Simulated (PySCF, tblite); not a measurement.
# C₄H₁₇NSi₃: geometry, infrared bands and NMR shifts

Aim: predict the infrared bands and NMR shifts of C₄H₁₇NSi₃ (`CC[SiH2][Si@@H](CC)[SiH2]N`).

The runs use tblite 0.8.0 and PySCF 2.14.0, with density-fitted response routines of our own; the level of theory stands in each step. All values are computed, except where a source is named. Atoms count from 0, in the outputs and in this text.

### 1 The starting structure

25 atoms, charge 0, multiplicity 1; geometry from: force field or distance geometry start.

Bonds of the start (Å): C0–C1 1.54, C1–Si2 1.86, Si2–Si3 2.26, Si3–C4 1.89, C4–C5 1.51, Si3–Si6 2.22, Si6–N7 1.73, C0–H8 1.12, C0–H9 1.11, C0–H10 1.09, C1–H11 1.10, C1–H12 1.11, Si2–H13 1.46, Si2–H14 1.47, Si3–H15 1.45, C4–H16 1.11, C4–H17 1.09, C5–H18 1.11, C5–H19 1.10, C5–H20 1.11, Si6–H21 1.48, Si6–H22 1.46, N7–H23 1.02, N7–H24 1.02.

### 2 Geometry optimisation with GFN2-xTB

The job: settings as JSON, then the geometry in Å.

```
{"job": {"kind": "relax", "xc": "GFN2-xTB", "basis": "xTB"}, "charge": 0, "multiplicity": 1}
C      3.962100    -0.224500     0.039900
C      2.704600     0.520500    -0.444200
Si     1.364600     0.077200     0.761600
Si    -0.545100    -0.400100    -0.342400
C     -1.677900    -1.140900     0.976400
C     -2.799600    -1.948000     0.377800
Si    -1.425000     1.375300    -1.337300
N     -2.202400     2.489000    -0.261500
H      4.115800     0.114000     1.096600
H      3.732400    -1.310800     0.054900
H      4.795600     0.055600    -0.605800
H      2.443400     0.266600    -1.478300
H      2.907900     1.601000    -0.315200
H      1.131900     1.110700     1.770100
H      1.752300    -1.164100     1.437500
H     -0.213600    -1.377800    -1.360700
H     -1.034100    -1.842800     1.556100
H     -2.007300    -0.361600     1.670400
H     -3.724600    -1.343300     0.483600
H     -2.587400    -2.209700    -0.673200
H     -2.927100    -2.838400     1.031500
H     -0.355000     2.089700    -2.062500
H     -2.350000     0.900000    -2.367600
H     -2.711100     2.133600     0.554300
H     -2.361300     3.452800    -0.552800
```

Launch:

```console
OMP_NUM_THREADS=1 python probes_run.py task.json out
```

The driver reads the jobs from task.json and runs them one after another.

**Question.** This job is followed by: GFN2-xTB harmonic vibrations, gas phase; GIAO PBE0/pcSseg-1 NMR shielding, non-relativistic, gas phase. What will the session give for the following? strongest single infrared mode (GFN2-xTB); zero-point energy (GFN2-xTB); 13C shifts against TMS (PBE0/pcSseg-1); 1H shifts against TMS (PBE0/pcSseg-1, means over atoms taken as alike); 29Si shifts against TMS (PBE0/pcSseg-1); 15N shifts against NH3 (PBE0/pcSseg-1).

The runs gave:

| quantity | value |
| --- | --- |
| strongest single infrared mode (GFN2-xTB) | 600 cm⁻¹, 572 km/mol |
| zero-point energy (GFN2-xTB) | 123.5 kcal/mol |
| 13C shifts against TMS (PBE0/pcSseg-1) | 16.1, 15.1, 6.1, 5.3 ppm |
| 1H shifts against TMS (PBE0/pcSseg-1, means over atoms taken as alike) | 5.43, 4.91, 3.89, 3.89, 3.64, 1.27, 1.25, 0.99, 0.84, 0.72, 0.65, -0.25 ppm |
| 29Si shifts against TMS (PBE0/pcSseg-1) | -53.4, -63.5, -77.4 ppm |
| 15N shifts against NH3 (PBE0/pcSseg-1) | -1.8 ppm |

**Reading.** The optimisation took 177 steps and gained 0.885 eV; among the close pairs (by a distance rule), Si3–Si6 changed most, from 2.217 to 2.322 Å. All 69 modes are real, so the xTB geometry is a minimum. The strongest single mode, at 600 cm⁻¹, moves mainly H15. Unscaled tight-binding wavenumbers are off by several per cent, some by more. Its intensities can rank the bands wrongly. At PBE0/pcSseg-1: The widest tensor belongs to Si6: span 123 ppm, with a paramagnetic part of -479 ppm.

Wall times with 25 atoms in the input: PBE0/pcSseg-1 NMR shielding in PySCF, 95 s, on one thread of Arm Neoverse N1. The hosts were shared, so the times are rough.
